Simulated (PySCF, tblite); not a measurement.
**C5H9GeNO: geometry, infrared bands and NMR shifts**

Wanted: the infrared bands and NMR shifts of C5H9GeNO (`C[C@@H]1C=[C](C(N)=O)[GeH2]1`), by calculation.

The runs use tblite 0.8.0 and PySCF 2.14.0, with density-fitted response routines of our own; the level of theory stands in each step. All values are computed, except where a source is named. Atoms count from 0, in the outputs and in this text.

### 1 The starting structure

17 atoms, charge 0, multiplicity 1; geometry from: force field or distance geometry start.

Bonds of the start (Å): C0–C1 1.52, C1–C2 1.47, C2–C3 1.28, C3–C4 1.50, C4–N5 1.41, C4–O6 1.26, C3–Ge7 1.87, Ge7–C1 1.88, C0–H8 1.10, C0–H9 1.10, C0–H10 1.12, C1–H11 1.11, C2–H12 1.11, N5–H13 1.06, N5–H14 1.06, Ge7–H15 1.54, Ge7–H16 1.55.

### 2 Optimising the geometry with GFN2-xTB

The job: settings as JSON, then the geometry in Å.

```
{"job": {"kind": "relax", "xc": "GFN2-xTB", "basis": "xTB"}, "charge": 0, "multiplicity": 1}
C     -2.345200    -0.628100     0.187100
C     -1.255900    -0.108800    -0.745000
C      0.010700    -0.743800    -0.350200
C      0.694500     0.306600    -0.071200
C      2.105800     0.429500     0.423100
N      2.934300    -0.691400     0.626300
O      2.547000     1.591000     0.624800
Ge    -0.586500     1.619600    -0.412400
H     -2.883100     0.200000     0.667000
H     -1.898300    -1.294300     0.943400
H     -3.076400    -1.243800    -0.396600
H     -1.565100    -0.283400    -1.801400
H      0.255800    -1.825000    -0.319300
H      3.379700    -1.165200    -0.208700
H      3.125600    -1.049200     1.607200
H     -0.328000     2.536900    -1.624000
H     -1.121900     2.361400     0.840000
```

Launch:

```sh
$ OMP_NUM_THREADS=1 python probes_run.py task.json out
```

This one command runs all jobs of the session in turn.

The program printed:

```text
step      E/eV     max force
  0    -654.97219    6.550
  1    -655.54331    3.835
  2    -655.78343    1.372
  3    -655.84313    1.317
  4    -655.90705    0.804
  5    -656.01070    0.835
  6    -656.08240    0.823
  7    -656.14172    0.972
  8    -656.21836    0.798
  9    -656.29146    0.829
 10    -656.34499    0.545
 11    -656.38679    0.430
 12    -656.40780    0.657
 13    -656.42856    0.529
 14    -656.44767    0.478
 15    -656.48501    0.419
 16    -656.51146    0.531
 17    -656.54663    0.599
 18    -656.57894    0.519
 19    -656.61493    0.484
 20    -656.65504    0.567
 21    -656.67383    1.321
 22    -656.71401    0.959
 23    -656.73773    0.460
 24    -656.75279    0.417
 25    -656.76361    0.223
 26    -656.76808    0.258
 27    -656.77180    0.126
 28    -656.77502    0.113
 29    -656.77860    0.125
 30    -656.78067    0.115
 31    -656.78253    0.100
 32    -656.78445    0.099
 33    -656.78672    0.112
 34    -656.78878    0.115
 35    -656.79072    0.130
 36    -656.79274    0.127
 37    -656.79512    0.103
 38    -656.79741    0.113
 39    -656.79970    0.126
 40    -656.80209    0.125
 41    -656.80461    0.112
 42    -656.80681    0.095
 43    -656.80842    0.092
 44    -656.80970    0.097
 45    -656.81117    0.104
 46    -656.81296    0.101
 47    -656.81486    0.106
 48    -656.81677    0.110
 49    -656.81895    0.115
 50    -656.82122    0.121
 51    -656.82350    0.142
 52    -656.82582    0.124
 53    -656.82837    0.134
 54    -656.83092    0.169
 55    -656.83411    0.184
 56    -656.83736    0.173
 57    -656.84230    0.165
 58    -656.84668    0.187
 59    -656.85452    0.368
 60    -656.86002    0.197
 61    -656.86539    0.159
 62    -656.86775    0.144
 63    -656.87478    0.253
 64    -656.87912    0.249
 65    -656.88392    0.181
 66    -656.88956    0.155
 67    -656.89397    0.141
 68    -656.89697    0.142
 69    -656.90019    0.171
 70    -656.90359    0.193
 71    -656.90662    0.152
 72    -656.90790    0.193
 73    -656.90936    0.108
 74    -656.91020    0.096
 75    -656.91203    0.071
 76    -656.91262    0.058
 77    -656.91340    0.052
 78    -656.91376    0.047
 79    -656.91421    0.059
 80    -656.91464    0.063
 81    -656.91501    0.045
 82    -656.91529    0.043
 83    -656.91558    0.046
 84    -656.91595    0.045
 85    -656.91634    0.057
 86    -656.91666    0.049
 87    -656.91689    0.033
 88    -656.91707    0.030
 89    -656.91721    0.026
 90    -656.91734    0.032
 91    -656.91748    0.028
 92    -656.91761    0.029
 93    -656.91772    0.027
 94    -656.91780    0.025
 95    -656.91788    0.027
 96    -656.91799    0.029
 97    -656.91816    0.039
 98    -656.91836    0.033
 99    -656.91851    0.037
100    -656.91859    0.030
101    -656.91865    0.023
102    -656.91871    0.022
103    -656.91876    0.023
104    -656.91880    0.021
105    -656.91885    0.017
106    -656.91889    0.018
107    -656.91893    0.013
108    -656.91895    0.012
109    -656.91897    0.011
110    -656.91898    0.012
111    -656.91901    0.013
112    -656.91905    0.014
113    -656.91908    0.013
114    -656.91912    0.017
115    -656.91915    0.016
116    -656.91918    0.012
117    -656.91921    0.010
118    -656.91923    0.011
119    -656.91924    0.011
120    -656.91926    0.009
```

Relaxation path: (not every step is listed)

```csv
step,energy from step 0 (eV),largest force (eV/Å)
0,0.0000,6.5504
1,-0.5711,3.8355
2,-0.8112,1.3718
3,-0.8709,1.3168
4,-0.9349,0.8041
5,-1.0385,0.8355
6,-1.1102,0.8232
7,-1.1695,0.9720
8,-1.2462,0.7984
18,-1.6068,0.5187
28,-1.8028,0.1125
38,-1.8252,0.1125
48,-1.8446,0.1099
58,-1.8745,0.1875
68,-1.9248,0.1419
78,-1.9416,0.0466
88,-1.9449,0.0299
98,-1.9462,0.0334
108,-1.9468,0.0121
115,-1.9470,0.0164
116,-1.9470,0.0118
117,-1.9470,0.0105
118,-1.9470,0.0112
119,-1.9470,0.0111
120,-1.9471,0.0094
```

Distances of close pairs at the start and the end, largest changes first:

```csv
bond,before (Å),after (Å),change (Å)
C1–Ge7,1.883,2.041,+0.158
C3–Ge7,1.866,1.961,+0.095
C2–C3,1.284,1.340,+0.056
N5–H13,1.058,1.003,-0.055
N5–H14,1.061,1.006,-0.055
C4–N5,1.409,1.357,-0.052
Ge7–H16,1.551,1.507,-0.044
C4–O6,1.259,1.216,-0.042
```

The final coordinates are the input of the step that follows.

### 3 Harmonic vibrations with GFN2-xTB

The job: settings as JSON, then the geometry in Å.

```
{"job": {"kind": "ir", "xc": "GFN2-xTB", "basis": "xTB"}, "charge": 0, "multiplicity": 1}
C     -2.456541    -0.676427     0.080969
C     -1.292242    -0.135625    -0.735212
C      0.047209    -0.697651    -0.335013
C      0.835961     0.325360     0.020141
C      2.216226     0.420281     0.504992
N      2.940888    -0.726474     0.513525
O      2.671859     1.483457     0.881126
Ge    -0.532115     1.700374    -0.270106
H     -3.382854    -0.188286    -0.213729
H     -2.291568    -0.492517     1.141765
H     -2.570334    -1.749972    -0.069060
H     -1.485764    -0.311898    -1.796724
H      0.268442    -1.757828    -0.340182
H      2.564726    -1.593842     0.178546
H      3.895200    -0.698037     0.831556
H     -0.319340     2.737169    -1.346973
H     -1.116751     2.373947     0.944469
```

The program printed:

```text
mode    cm-1     km/mol
  1      21.3     10.26
  2      86.2      0.10
  3     112.8     13.76
  4     192.6      2.59
  5     205.5      3.59
  6     209.8      0.99
  7     236.0    213.88
  8     300.7      2.28
  9     331.5      8.08
 10     412.6     17.35
 11     455.7     23.24
 12     507.1     28.17
 13     526.9    102.51
 14     549.2     29.30
 15     551.7     26.01
 16     590.6      5.70
 17     641.3     50.30
 18     693.9     52.65
 19     803.0    244.35
 20     825.8     11.07
 21     929.3      7.59
 22     980.6      8.51
 23    1001.7      1.34
 24    1024.2     14.15
 25    1072.4      2.79
 26    1103.6      6.93
 27    1163.5      4.79
 28    1198.2      6.74
 29    1272.8     13.85
 30    1296.9    211.03
 31    1404.7      1.28
 32    1447.1    140.33
 33    1493.7      2.60
 34    1497.2      3.08
 35    1627.9     74.20
 36    1712.2    398.19
 37    1889.2    290.65
 38    1976.5    515.31
 39    2919.4     46.65
 40    2999.0     36.25
 41    3010.8     28.50
 42    3017.3     89.68
 43    3028.9     31.37
 44    3472.6     10.17
 45    3554.6      4.22
```

The strongest bands and the atoms that carry them (share of the mass-weighted mode):

```csv
cm⁻¹,km/mol,atoms
236,213.9,"H13 59 %, H14 21 %, N5 15 %"
527,102.5,"H16 54 %, H15 18 %"
803,244.3,"H16 49 %, H15 47 %"
1297,211.0,"C4 54 %, H14 17 %"
1447,140.3,"H13 38 %, H14 31 %, N5 20 %"
1712,398.2,"C4 63 %, O6 33 %"
1889,290.6,"H15 63 %, H16 35 %"
1976,515.3,"H16 63 %, H15 35 %"
```

### 4 NMR shieldings: PBE0/pcSseg-1

The job, as its differences from that of step 3:

```diff
@@ -1,2 +1,2 @@
-{"job": {"kind": "ir", "xc": "GFN2-xTB", "basis": "xTB"}, "charge": 0, "multiplicity": 1}
+{"job": {"kind": "nmr", "xc": "PBE0", "basis": "pcSseg-1"}, "charge": 0, "multiplicity": 1}
 C     -2.456541    -0.676427     0.080969
```

With the program's defaults for keys left out, this is: GIAO PBE0/pcSseg-1 NMR shielding, non-relativistic, gas phase.

The program printed:

```text
coarse grid: 65864 points
cycle   1  E = -2401.8064291797  dE =  6.079e-01  |g| = 1.201e+00  |ddm| = 4.010e+00
cycle   2  E = -2401.2768655637  dE =  5.296e-01  |g| = 1.973e+00  |ddm| = 2.969e+00
cycle   3  E = -2401.9567756451  dE = -6.799e-01  |g| = 4.969e-01  |ddm| = 2.503e+00
cycle   4  E = -2402.0012430022  dE = -4.447e-02  |g| = 1.013e-01  |ddm| = 4.660e-01
cycle   5  E = -2402.0028030730  dE = -1.560e-03  |g| = 3.242e-02  |ddm| = 1.036e-01
cycle   6  E = -2402.0030289792  dE = -2.259e-04  |g| = 1.405e-02  |ddm| = 4.246e-02
cycle   7  E = -2402.0030746080  dE = -4.563e-05  |g| = 4.134e-03  |ddm| = 1.498e-02
cycle   8  E = -2402.0030783610  dE = -3.753e-06  |g| = 1.057e-03  |ddm| = 3.454e-03
final grid: 139632 points
cycle   9  E = -2402.0031005498  dE =  5.101e-07  |g| = 1.986e-03  |ddm| = 4.077e-03
cycle  10  E = -2402.0030979900  dE =  2.560e-06  |g| = 4.030e-03  |ddm| = 5.486e-03
cycle  11  E = -2402.0031013805  dE = -3.391e-06  |g| = 3.038e-04  |ddm| = 3.726e-03
cycle  12  E = -2402.0031013988  dE = -1.831e-08  |g| = 3.577e-05  |ddm| = 2.727e-04
cycle  13  E = -2402.0031013991  dE = -2.360e-10  |g| = 1.462e-05  |ddm| = 4.292e-05
converged SCF energy = -2402.0031013991

GIAO shielding tensors (ppm)
atom      isotropic    diamagn.    paramagn.     s11        s22        s33       span
  0 C      166.384     245.404     -79.020    156.261    158.004    184.887     28.626
  1 C      151.804     251.267     -99.464    138.461    153.769    163.180     24.719
  2 C       23.896     256.478    -232.583    -78.211     19.201    130.697    208.908
  3 C       34.772     260.590    -225.818    -48.646     41.565    111.396    160.041
  4 C       22.052     242.570    -220.518    -69.264     35.503     99.916    169.180
  5 N      163.153     324.116    -160.963     68.522    172.238    248.700    180.178
  6 O     -103.372     399.693    -503.065   -401.277   -212.793    303.953    705.229
  7 Ge    1467.116    2756.178   -1289.061   1376.442   1478.108   1546.799    170.357
  8 H       30.229      28.306       1.922     25.781     27.848     37.057     11.277
  9 H       30.509      29.807       0.701     26.259     30.061     35.206      8.947
 10 H       30.134      28.963       1.171     25.555     27.657     37.189     11.635
 11 H       29.099      31.907      -2.807     24.963     28.521     33.814      8.851
 12 H       24.831      34.964     -10.133     23.213     25.201     26.080      2.867
 13 H       26.475      34.566      -8.091     20.924     26.703     31.800     10.876
 14 H       27.066      28.634      -1.568     22.676     22.936     35.586     12.910
 15 H       26.645      29.201      -2.555     20.851     21.413     37.673     16.823
 16 H       26.990      29.461      -2.471     21.270     22.240     37.460     16.191
```

Wall time 44 s (1 thread of Arm Neoverse V1, shared host); peak memory 0.86 GiB.

Shifts follow as δ = σ(reference) − σ, with reference shieldings (ppm) from runs at the same level and on the same kind of geometry: ¹H TMS 31.72, ¹³C TMS 186.9, ¹⁵N NH3 267.7, ¹⁷O H2O 336.1, ⁷³Ge GeMe4 1331. The references are single molecules in the gas phase, so shifts against H2O, NH3, PH3, H3PO4 or CFCl3 are not on the usual liquid scales and can be off by tens of ppm. Atoms listed in one row are averaged.

```csv
atoms,environment,σ (ppm),δ (ppm)
C4,amide carbonyl carbon,22.1,164.9
C2,β carbon of a C=C–C=O unit,23.9,163.0
C3,α carbon of a C=C–C=O unit,34.8,152.2
C1,allylic sp3 CH bonded to Ge,151.8,35.1
C0,methyl carbon,166.4,20.5
H12,hydrogen on a β carbon of a C=C–C=O unit,24.83,6.89
H13,hydrogen on an amide-type nitrogen,26.48,5.24
H15,"hydrogen on a germanium bonded to 2 C, in a 4-membered ring",26.65,5.07
H16,"hydrogen on a germanium bonded to 2 C, in a 4-membered ring",26.99,4.73
H14,hydrogen on an amide-type nitrogen,27.07,4.65
H11,hydrogen on an allylic sp3 CH bonded to Ge,29.10,2.62
"H8, H9, H10",hydrogen on a methyl carbon,30.29,1.43
N5,amide-type nitrogen,163.2,104.6
O6,amide-type carbonyl oxygen,-103.4,439.5
Ge7,"germanium bonded to 2 C, 2 H, in a 4-membered ring",1467,-136
```

The run also stored atomic charges by several schemes (e):

```csv
atoms,Mulliken,IAO,Hirshfeld,ESP fit
C0,-0.19,-0.41,-0.12,-0.38
C1,-0.52,-0.32,-0.10,0.10
C2,0.01,-0.11,-0.03,-0.18
C3,-0.48,-0.28,-0.10,-0.27
C4,0.49,0.43,0.15,0.78
N5,-0.42,-0.51,-0.18,-0.97
O6,-0.43,-0.50,-0.30,-0.55
Ge7,0.59,0.61,0.34,0.21
```

Mayer bond orders: C0–C1 1.00, C1–C2 0.96, C2–C3 1.70, C3–C4 0.94, C4–N5 1.22, C4–O6 1.92, C3–Ge7 0.87, Ge7–C1 0.88.

Ring of atoms C1, C2, C3, Ge7: NICS(0) -0.8, NICS(1) -2.5, NICS(1)zz 3.6 ppm (means of both faces).

### 5 Outcome

| quantity | value |
| --- | --- |
| strongest single infrared mode (GFN2-xTB) | 1976 cm⁻¹, 515 km/mol |
| zero-point energy (GFN2-xTB) | 77.7 kcal/mol |
| ¹³C shifts against TMS (PBE0/pcSseg-1) | 164.9, 163.0, 152.2, 35.1, 20.5 ppm |
| ¹H shifts against TMS (PBE0/pcSseg-1, means over atoms taken as alike) | 6.89, 5.24, 5.07, 4.73, 4.65, 2.62, 1.43 ppm |
| ¹⁵N shifts against NH3 (PBE0/pcSseg-1) | 104.6 ppm |
| ¹⁷O shifts against H2O (PBE0/pcSseg-1) | 439.5 ppm |
| ⁷³Ge shifts against GeMe4 (PBE0/pcSseg-1) | -136 ppm |

What this shows: Over 120 steps the energy fell by 1.947 eV; of the close pairs, C1–Ge7 changed most, 1.883 to 2.041 Å. All 45 modes are real, so the xTB geometry is a minimum. The strongest single mode, at 1976 cm⁻¹, moves mainly H16 and H15. Unscaled tight-binding wavenumbers are off by several per cent, some by more. Its intensities can rank the bands wrongly. H12 (hydrogen on a β carbon of a C=C–C=O unit) lies farthest downfield among hydrogen, at 6.89 ppm; olefinic region. At PBE0/pcSseg-1: The largest span, 705 ppm, is at O6, where the paramagnetic term is -503 ppm. Spin-orbit coupling is left out, which matters for shieldings and couplings at and beside the heavy atoms.
